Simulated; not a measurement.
**GeH2ClF (SMILES [F][GeH2][Cl]): revPBE/aug-cc-pVDZ**

What is the vertical singlet–triplet gap of GeH2ClF at revPBE/aug-cc-pVDZ? 

The calculation is run with an electronic-structure code.

47 further runs of the same task are left out: 2 that didn't finish, 45 set aside as unsound or not needed.

## (1) The structure to begin with

The species is GeH2ClF (5 atoms), meant as a singlet with charge 0. As SMILES, `[F][GeH2][Cl]`. Geometry: relaxed at PBE0-D4/def2-TZVP.

Bond lengths: F1–Ge2 1.730 Å, Ge2–Cl3 2.133 Å, Ge2–H4 1.528 Å, Ge2–H5 1.528 Å. Angles: F1–Ge2–Cl3 106.4°, F1–Ge2–H4 107.1°, F1–Ge2–H5 107.1°, Cl3–Ge2–H4 109.1°, Cl3–Ge2–H5 109.1°, H4–Ge2–H5 117.4°.

## (2) The energy at revPBE/aug-cc-pVDZ

molecule.yaml

```yaml
crystal:
  periodic: [false, false, false]
  atoms:
    - {symbol: F, position_ang: [-0.242000, -0.508000, 1.588600]}
    - {symbol: Ge, position_ang: [0.139900, -0.089200, -0.045500]}
    - {symbol: Cl, position_ang: [-1.390300, 1.244900, -0.698900]}
    - {symbol: H, position_ang: [0.067600, -1.375500, -0.867400]}
    - {symbol: H, position_ang: [1.474700, 0.654200, -0.018300]}
basis:
  gaussian: {orbitals: aug-cc-pVDZ}
hamiltonian: {xc: {name: revPBE}}
accuracy: high
output: {orbitals: {seedname: orbitals}}
```

Command:

```sh
$ dft run molecule.yaml --threads 1 --pin off --max-ram 3480MiB --events-out events.jsonl --progress --plain --runs-dir runs
```

What it wrote:

```text
Warning: RAYON_NUM_THREADS=1 ignored (pool sized by the plan → 1); use --threads N
Functional definition: revPBE
  name "revPBE"
  parameter kappa = 1.245
  parameter beta = 0.06672455060314922
  exchange = pbe_x(kappa = kappa, mu = beta*pi^2/3)
  correlation = pbe_c(beta = beta)
2113 factors; integrals over basis functions are off by at most 4.4e-9 eV
mean field evaluation 1: about -71781.9362 eV, gradient 3.7e1 eV
mean field evaluation 2: about -71769.7841 eV, gradient 9.5e1 eV
mean field evaluation 4: about -71784.2956 eV, gradient 3.4e0 eV
mean field evaluation 8: about -71784.3239 eV, gradient 7.1e-2 eV
mean field evaluation 16: about -71784.3239 eV, gradient 2.3e-6 eV
mean field -71784.32386850 eV, -2638.0252450051 hartree, gradient 5.0e-8 eV, S^2 0.000000; 0 other end points of the search recorded, 0 dependent functions left out
reference -71784.32387656 eV, -2638.0252453012 hartree; 30, 30 occupied and 74, 74 virtual orbitals, 2113 factors
Total energy: -71784.32387656 eV, -2638.0252453012 hartree
```

Wall time 11 s (1 thread of Arm Neoverse V1, shared host); peak memory 0.28 GiB.

## (3) The triplet

input.yaml

```yaml
crystal:
  periodic: [false, false, false]
  atoms:
    - symbol: F
      position_ang: [-0.242000, -0.508000, 1.588600]
    - symbol: Ge
      position_ang: [0.139900, -0.089200, -0.045500]
    - symbol: Cl
      position_ang: [-1.390300, 1.244900, -0.698900]
    - symbol: H
      position_ang: [0.067600, -1.375500, -0.867400]
    - symbol: H
      position_ang: [1.474700, 0.654200, -0.018300]
basis:
  gaussian:
    orbitals: aug-cc-pVDZ
magnetization:
  spin_polarized: true
  initial_magnetization: 2
hamiltonian:
  xc: {name: revPBE}
accuracy: high
output: {orbitals: {seedname: orbitals}}
```

Command:

```sh
$ dft run input.yaml --threads 1 --pin off --max-ram 3480MiB --events-out events.jsonl --progress --plain --runs-dir runs
```

What it wrote, shortened:

```text
Warning: RAYON_NUM_THREADS=1 ignored (pool sized by the plan → 1); use --threads N
[... 6 set-up lines as earlier in the session ...]
2113 factors; integrals over basis functions are off by at most 4.4e-9 eV
mean field evaluation 1: about -71773.1534 eV, gradient 3.1e1 eV
mean field evaluation 2: about -71702.2149 eV, gradient 1.3e2 eV
mean field evaluation 4: about -71773.9802 eV, gradient 2.2e1 eV
mean field evaluation 8: about -71778.0571 eV, gradient 5.3e-1 eV
mean field evaluation 16: about -71778.0595 eV, gradient 7.0e-3 eV
mean field evaluation 32: about -71776.4721 eV, gradient 9.4e0 eV
mean field evaluation 64: about -71776.0730 eV, gradient 3.0e0 eV
mean field -71778.05948103 eV, -2637.7950330116 hartree, gradient 1.6e-8 eV, S^2 2.003931; 10 other end points of the search recorded, 0 dependent functions left out
reference -71778.05948665 eV, -2637.7950332182 hartree; 31, 29 occupied and 73, 75 virtual orbitals, 2113 factors
Total energy: -71778.05948665 eV, -2637.7950332182 hartree
```

It took 35 s on 1 thread of Arm Neoverse V1, shared host; peak memory 0.38 GiB.

## (4) Summary of results

Level: revPBE/aug-cc-pVDZ.

| quantity | value |
| --- | --- |
| singlet: total energy | -2638.02525 Eh |
| singlet: HOMO energy | -7.81 eV |
| singlet: LUMO energy | -1.46 eV |
| singlet: HOMO–LUMO gap | 6.35 eV |
| triplet: total energy | -2637.79503 Eh |
| triplet: HOMO energy (highest over α and β) | -2.21 eV |
| triplet: ⟨S²⟩ | 2.004 |
| vertical energy of the triplet above the singlet | 6.264 eV |

What this shows: At this shape the triplet lies 6.26 eV (604 kJ/mol) above the singlet.
